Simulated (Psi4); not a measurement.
**SnH2F2 (SMILES [F][SnH2][F]) at M06-2X/def2-TZVP (core potential, sweep point 3)**

What is the vertical singlet–triplet gap of SnH2F2 at M06-2X/def2-TZVP (core potential, sweep point 3)? 

The results are computed with Psi4 1.11.

### 1 The molecule

SnH2F2 has 5 atoms, charge 0, and is taken as a singlet. SMILES: `[F][SnH2][F]`. The shape is that of a PBE0-D4/def2-TZVP optimisation.

Bond lengths: F1–Sn2 1.909 Å, Sn2–F3 1.909 Å, Sn2–H4 1.692 Å, Sn2–H5 1.692 Å. Angles: F1–Sn2–F3 103.3°, F1–Sn2–H4 107.1°, F1–Sn2–H5 107.1°, F3–Sn2–H4 107.1°, F3–Sn2–H5 107.1°, H4–Sn2–H5 123.6°.

### 2 A single-point energy at M06-2X/def2-TZVP (core potential, sweep point 3)

The input, f2h2sn.py:

```python
import psi4

psi4.set_memory('1600 MB')
psi4.set_num_threads(1)
psi4.set_output_file('f2h2sn.out', False)

mol = psi4.geometry("""
0 1
F     -0.64912092    -0.67330942     3.29076907
Sn     0.24358570    -0.13832795    -0.16289439
F     -2.32663080     2.09891881    -1.34624089
H     -0.16516206    -2.92359529    -1.68015550
H      2.99181440     1.49685206    -0.17952398
units au
symmetry c1
""")

psi4.set_options(dict(puream=True, scf_type='pk', dft_radial_points=99, dft_spherical_points=590))

E, wfn = psi4.energy("m06-2x/def2-TZVP", return_wfn=True)
print(f'total energy {E:.8f} hartree = {E * 27.211386:.5f} eV')
for k, v in sorted(psi4.core.scalar_variables().items()):
    print(f'{k:45s} {v:18.10f}')
```

On the command line:

```sh
$ python f2h2sn.py
```

f2h2sn.out:

```text
Psi4 1.11 release

   => Loading Basis Set <=

    Name: DEF2-TZVP
    Role: ORBITAL
    Keyword: BASIS

    !!!  WARNING: ECP capability is in beta. Please check occupations closely.  !!!

         ---------------------------------------------------------
                                   SCF
                              RKS Reference
                        1 Threads,   1525 MiB Core
         ---------------------------------------------------------

  ==> Geometry <==

    Molecular point group: c1
    Full point group: C1

    Geometry (in Bohr), charge = 0, multiplicity = 1:

       Center              X                  Y                   Z               Mass
    ------------   -----------------  -----------------  -----------------  -----------------
         F           -0.496043656848    -0.729968195138     3.193609103607    18.998403162730
         SN           0.396662963152    -0.194986725138    -0.260054356393   119.902201630000
         F           -2.173553536848     2.042260034862    -1.443400856393    18.998403162730
         H           -0.012084796848    -2.980254065138    -1.777315466393     1.007825032230
         H            3.144891663152     1.440193284862    -0.276683946393     1.007825032230

  Running in c1 symmetry.

  Rotational constants: A =      0.35630  B =      0.18813  C =      0.13175 [cm^-1]
  Rotational constants: A =  10681.54837  B =   5640.01000  C =   3949.61964 [MHz]
  Nuclear repulsion =  144.609737176078340

  Charge       = 0
  Multiplicity = 1
  Electrons    = 42
  Nalpha       = 21
  Nbeta        = 21

  ==> Algorithm <==

  SCF Algorithm Type is PK.
  DIIS enabled.
  MOM disabled.
  Fractional occupation disabled.
  Guess Type is SAD.
  Energy threshold   = 1.00e-06
  Density threshold  = 1.00e-06
  Integral threshold = 1.00e-12

  ==> Primary Basis <==

  Basis Set: DEF2-TZVP
    Blend: DEF2-TZVP
    Number of shells: 46
    Number of basis functions: 124
    Number of Cartesian functions: 143
    Spherical Harmonics?: true
    Max angular momentum: 3

  Core potential: DEF2-TZVP
    Number of shells: 4
    Number of ECP primitives: 18
    Number of ECP core electrons: 28
    Max angular momentum: 3

  ==> DFT Potential <==

   => LibXC <=

    Version 7.1.2

   => Composite Functional: M06-2X <=

    Deriv               =              1
    GGA                 =           TRUE
    Meta                =           TRUE

    Exchange Hybrid     =           TRUE
    MP2 Hybrid          =          FALSE

   => Exchange Functionals <=

    1.0000   XC_HYB_MGGA_X_M06_2X

   => Exact (HF) Exchange <=

    0.5400               HF

   => Correlation Functionals <=

    1.0000   XC_MGGA_C_M06_2X

   => LibXC Density Thresholds  <==

    XC_MGGA_C_M06_2X:  1.00E-12
    XC_HYB_MGGA_X_M06_2X:  1.00E-15

   => Molecular Quadrature <=

    Radial Scheme          =       TREUTLER
    Pruning Scheme         =           NONE
    Nuclear Scheme         =       TREUTLER

    Blocking Scheme        =         OCTREE
    BS radius alpha        =              1
    Pruning alpha          =              1
    Radial Points          =             99
    Spherical Points       =            590
    Total Points           =         281196
    Total Blocks           =           2081
    Max Points             =            256
    Max Functions          =            121
    Weights Tolerance      =       1.00E-15

  ==> Integral Setup <==

  Using in-core PK algorithm.
   Calculation information:
      Number of atoms:                   5
      Number of AO shells:              46
      Number of primitives:             81
      Number of atomic orbitals:       143
      Number of basis functions:       124

      Integral cutoff                 1.00e-12
      Number of threads:                 1

  Performing in-core PK
  Using 60070250 doubles for integral storage.
  We computed 508423 shell quartets total.
  Whereas there are 584821 unique shell quartets.

  ==> DiskJK: Disk-Based J/K Matrices <==

    J tasked:                  Yes
    K tasked:                  Yes
    wK tasked:                  No
    Memory [MiB]:             1029
    Schwarz Cutoff:          1E-12

  Cached 5.9% of DFT collocation blocks in 0.105 [GiB].

  Minimum eigenvalue in the overlap matrix is 3.8694959931E-03.
  Reciprocal condition number of the overlap matrix is 8.7329651982E-04.
    Using symmetric orthogonalization.

  ==> Pre-Iterations <==

  SCF Guess: Superposition of Atomic Densities via on-the-fly atomic UHF (no occupation information).

 WARNING: Atomic UHF is not converging! Try casting from a smaller basis or call Rob at CCMST.
   -------------------------
    Irrep   Nso     Nmo
   -------------------------
     A        124     124
   -------------------------
    Total     124     124
   -------------------------

  ==> Iterations <==

                        Total Energy        Delta E     RMS |[F,P]|

   @RKS iter SAD:  -413.34912704038766   -4.13349e+02   0.00000e+00
   @RKS iter   1:  -415.02969716755194   -1.68057e+00   5.64168e-03 ADIIS/DIIS
   @RKS iter   2:  -414.99353567038781    3.61615e-02   6.78912e-03 ADIIS/DIIS
   @RKS iter   3:  -415.18881185979257   -1.95276e-01   8.34476e-04 ADIIS/DIIS
   @RKS iter   4:  -415.19170953362732   -2.89767e-03   1.15576e-04 ADIIS/DIIS
   @RKS iter   5:  -415.19177176150976   -6.22279e-05   1.96826e-05 DIIS
   @RKS iter   6:  -415.19177394996439   -2.18845e-06   1.16569e-05 DIIS
   @RKS iter   7:  -415.19177455992019   -6.09956e-07   3.18891e-06 DIIS
   @RKS iter   8:  -415.19177462193659   -6.20164e-08   6.92389e-07 DIIS
  Energy and wave function converged.

  ==> Post-Iterations <==

   Electrons on quadrature grid:
      Ntotal   =   42.0000175838 ; deviation = 1.758e-05

    Orbital Energies [Eh]
    ---------------------

    Doubly Occupied:

       1A    -25.205320     2A    -25.205313     3A     -5.378224
       4A     -3.694610     5A     -3.693845     6A     -3.690983
       7A     -1.305583     8A     -1.295870     9A     -1.205959
      10A     -1.204444    11A     -1.201871    12A     -1.192240
      13A     -1.174523    14A     -0.621641    15A     -0.516148
      16A     -0.510802    17A     -0.508362    18A     -0.488515
      19A     -0.480468    20A     -0.460548    21A     -0.412950

    Virtual:

      22A     -0.008236    23A      0.000265    24A      0.016491
      25A      0.073573    26A      0.122471    27A      0.122857
      28A      0.147546    29A      0.177885    30A      0.199934
      31A      0.252338    32A      0.289236    33A      0.298896
      34A      0.346034    35A      0.381858    36A      0.416721
      37A      0.608147    38A      0.633518    39A      0.665990
      40A      0.667279    41A      0.680549    42A      0.684476
      43A      0.684514    44A      0.697053    45A      0.781242
      46A      0.789892    47A      0.794694    48A      0.824887
      49A      0.925072    50A      0.937083    51A      0.948065
      52A      0.994980    53A      1.037906    54A      1.065131
      55A      1.095295    56A      1.118290    57A      1.166190
      58A      1.239254    59A      1.315185    60A      1.598679
      61A      1.685122    62A      1.691586    63A      1.767444
      64A      1.964656    65A      2.006612    66A      2.040106
      67A      2.047320    68A      2.063651    69A      2.066037
      70A      2.135413    71A      2.179047    72A      2.225851
      73A      2.247825    74A      2.256142    75A      2.388290
      76A      2.420357    77A      2.477904    78A      2.511423
      79A      2.532074    80A      2.548324    81A      2.670762
      82A      2.716809    83A      2.727438    84A      2.728213
      85A      3.312500    86A      3.325421    87A      3.330896
      88A      3.372805    89A      3.397955    90A      3.646274
      91A      3.864600    92A      3.986181    93A      4.048207
      94A      6.925772    95A      6.928443    96A      6.932276
      97A      6.942502    98A      6.944490    99A      6.946490
     100A      6.947290   101A      6.947958   102A      6.950029
     103A      6.950880   104A      6.953455   105A      6.955831
     106A      6.968390   107A      6.972034   108A      8.302981
     109A      8.312330   110A      8.323001   111A      8.338590
     112A      8.467987   113A      8.468059   114A      8.469273
     115A      8.494012   116A      8.713521   117A      8.725522
     118A     36.403553   119A     36.846095   120A     36.849170
     121A     36.858523   122A     56.992812   123A     57.019312
     124A    113.087674

    Final Occupation by Irrep:
              A
    DOCC [    21 ]
    NA   [    21 ]
    NB   [    21 ]

  @RKS Final Energy:  -415.19177462193659

   => Energetics <=

    Nuclear Repulsion Energy =            144.6097371760783403
    One-Electron Energy =                -944.9426801667534619
    Two-Electron Energy =                 404.3083307067797705
    DFT Exchange-Correlation Energy =     -19.1671623380412726
    Empirical Dispersion Energy =           0.0000000000000000
    VV10 Nonlocal Energy =                  0.0000000000000000
    Total Energy =                       -415.1917746219365881

Computation Completed

Properties will be evaluated at   0.000000,   0.000000,   0.000000 [a0]

Properties computed using the SCF density matrix

 Multipole Moments:

 ------------------------------------------------------------------------------------
     Multipole            Electronic (a.u.)      Nuclear  (a.u.)        Total (a.u.)
 ------------------------------------------------------------------------------------

 L = 1.  Multiply by 2.5417464519 to convert [e a0] to [Debye]
 Dipole X            :         13.2675898          -12.1669827            1.1006071
 Dipole Y            :         -6.5218756            5.9808578           -0.5410178
 Dipole Z            :         -8.6981620            7.9766790           -0.7214830
 Magnitude           :                                                    1.4228752

 ------------------------------------------------------------------------------------

	total time  =         15 seconds =       0.25 minutes
```

The script printed:

```text
total energy -415.19177462 hartree = -11297.94364 eV
CURRENT ENERGY                                   -415.1917746219
CURRENT REFERENCE ENERGY                         -415.1917746219
DD SOLVATION ENERGY                                 0.0000000000
DFT FUNCTIONAL TOTAL ENERGY                      -415.1917746219
DFT TOTAL ENERGY                                 -415.1917746219
DFT VV10 ENERGY                                     0.0000000000
DFT XC ENERGY                                     -19.1671623380
GRID ELECTRONS ALPHA                               21.0000087919
GRID ELECTRONS BETA                                21.0000087919
GRID ELECTRONS TOTAL                               42.0000175838
NUCLEAR REPULSION ENERGY                          144.6097371761
ONE-ELECTRON ENERGY                              -944.9426801668
PCM POLARIZATION ENERGY                             0.0000000000
PE ENERGY                                           0.0000000000
SCF ITERATION ENERGY                             -415.1917746219
SCF ITERATIONS                                      8.0000000000
SCF TOTAL ENERGY                                 -415.1917746219
TWO-ELECTRON ENERGY                               404.3083307068
XC GRID RADIAL POINTS                              99.0000000000
XC GRID SPHERICAL POINTS                          590.0000000000
XC GRID TOTAL POINTS                           281196.0000000000
```

Wall time 16 s (1 thread of Intel Xeon 6975P-C (Granite Rapids), shared host); peak memory 0.8 GiB.

(Continued in part 2 of 2.)
